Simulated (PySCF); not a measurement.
# C3H5NSi (SMILES C#C[SiH2]N=C): PBE/aug-cc-pVDZ

What is the vertical ionisation energy of C3H5NSi at PBE/aug-cc-pVDZ? Input form: a Python script.

Program for the calculation: PySCF 2.14.0.

**1. The molecule**

C3H5NSi has 10 atoms, charge 0, and is taken as a singlet. As SMILES, `C#C[SiH2]N=C`. The shape is that of a GFN2-xTB optimisation. This is one conformer, not always the lowest.

Bond lengths: C1–C2 1.203 Å, C2–Si3 1.856 Å, Si3–N4 1.727 Å, N4–C5 1.245 Å, C1–H6 1.053 Å, Si3–H7 1.462 Å, Si3–H8 1.462 Å, C5–H9 1.089 Å, C5–H10 1.095 Å. Some angles: C1–C2–Si3 176.8°, C2–Si3–N4 115.8°, Si3–N4–C5 134.2°, C2–C1–H6 178.9°, C2–Si3–H7 109.0°, C2–Si3–H8 109.2°, N4–Si3–H7 103.7°, N4–Si3–H8 103.8°, N4–C5–H9 119.4°, N4–C5–H10 124.8°.

**2. The energy at PBE/aug-cc-pVDZ**

File run.py:

```python
from pyscf import gto, dft

mol = gto.M(
    atom='''
C      1.660521    -1.386284     4.317268
C      1.072174    -1.649447     2.137847
Si     0.132281    -1.863270    -1.235219
N     -0.999533     0.892045    -2.569650
C     -1.357504     3.075851    -1.768632
H      2.189890    -1.191019     6.224890
H      2.362271    -2.460650    -2.753709
H     -1.979280    -3.628860    -1.478314
H     -2.109388     4.507564    -3.040021
H     -0.971452     3.704071     0.165521
''',
    charge=0,
    max_memory=1860,
    verbose=3,
    spin=0,
    unit='bohr',
    basis='aug-cc-pvdz',
)

ks = dft.RKS(mol)
ks.xc = 'pbe'
ks.grids.level = 1
ks.conv_tol = 1e-10
ks.kernel()
if not ks.converged:
    ks = ks.newton().run(ks.mo_coeff, ks.mo_occ)

e_tot = ks.e_tot
print('Final energy', e_tot)
```

Launch:

```sh
$ OMP_NUM_THREADS=1 python run.py
```

The program printed:

```text
converged SCF energy = -461.127498327411
Final energy -461.12749832741133
```

Run time: 12 s. Hardware: 1 thread of Arm Neoverse V1, shared host; peak memory 1.1 GiB.

**3. The doublet cation**

File start.xyz:

```xyz
10
C3H5NSi
C      0.878710    -0.733590     2.284600
C      0.567370    -0.872850     1.131300
Si     0.070000    -0.986000    -0.653650
N     -0.528930     0.472050    -1.359800
C     -0.718360     1.627670    -0.935920
H      1.158840    -0.630260     3.294070
H      1.250060    -1.302120    -1.457200
H     -1.047390    -1.920310    -0.782290
H     -1.116240     2.385300    -1.608710
H     -0.514070     1.960110     0.087590
```

File job.py:

```python
from pyscf import gto, dft

molecule = gto.Mole()
molecule.atom = 'start.xyz'
molecule.charge = 1
molecule.spin = 1
molecule.basis = 'aug-cc-pvdz'
molecule.verbose = 3
molecule.max_memory = 1860
molecule.build()

calc0 = dft.UKS(molecule, xc='pbe')
calc0.grids.level = 1
calc0.conv_tol = 1e-10
calc0.kernel()
if not calc0.converged:
    calc0 = calc0.newton().run(calc0.mo_coeff, calc0.mo_occ)

e_final = calc0.e_tot
print('E = %.10f Eh' % e_final)
```

Launch:

```sh
$ OMP_NUM_THREADS=1 python job.py
```

The program printed:

```text
WARN: HOMO -0.28513330802575 >= LUMO -0.285133308025752

converged SCF energy = -460.797821369601  <S^2> = 0.7552286  2S+1 = 2.0052218
E = -460.7978213696 Eh
```

Run time: 23 s. Hardware: 1 thread of Arm Neoverse V1, shared host; peak memory 1.1 GiB.

**4. Summary of results**

Level: PBE/aug-cc-pVDZ.

```
                                          quantity          value
                     singlet C3H5NSi: total energy  -461.12750 Eh
                    singlet C3H5NSi: dipole moment         1.47 D
                      singlet C3H5NSi: HOMO energy       -5.77 eV
                      singlet C3H5NSi: LUMO energy       -2.06 eV
                    singlet C3H5NSi: HOMO–LUMO gap        3.71 eV
                      doublet cation: total energy  -460.79782 Eh
doublet cation: HOMO energy (highest over α and β)      -12.22 eV
 doublet cation: LUMO energy (lowest over α and β)      -12.01 eV
                              doublet cation: ⟨S²⟩          0.755
vertical ionisation energy (to the doublet cation)       8.971 eV
```

What this shows: The vertical ionisation energy comes to 8.97 eV (866 kJ/mol). −ε(HOMO) before ionisation, 5.77 eV, is 3.20 eV below this ionisation energy.
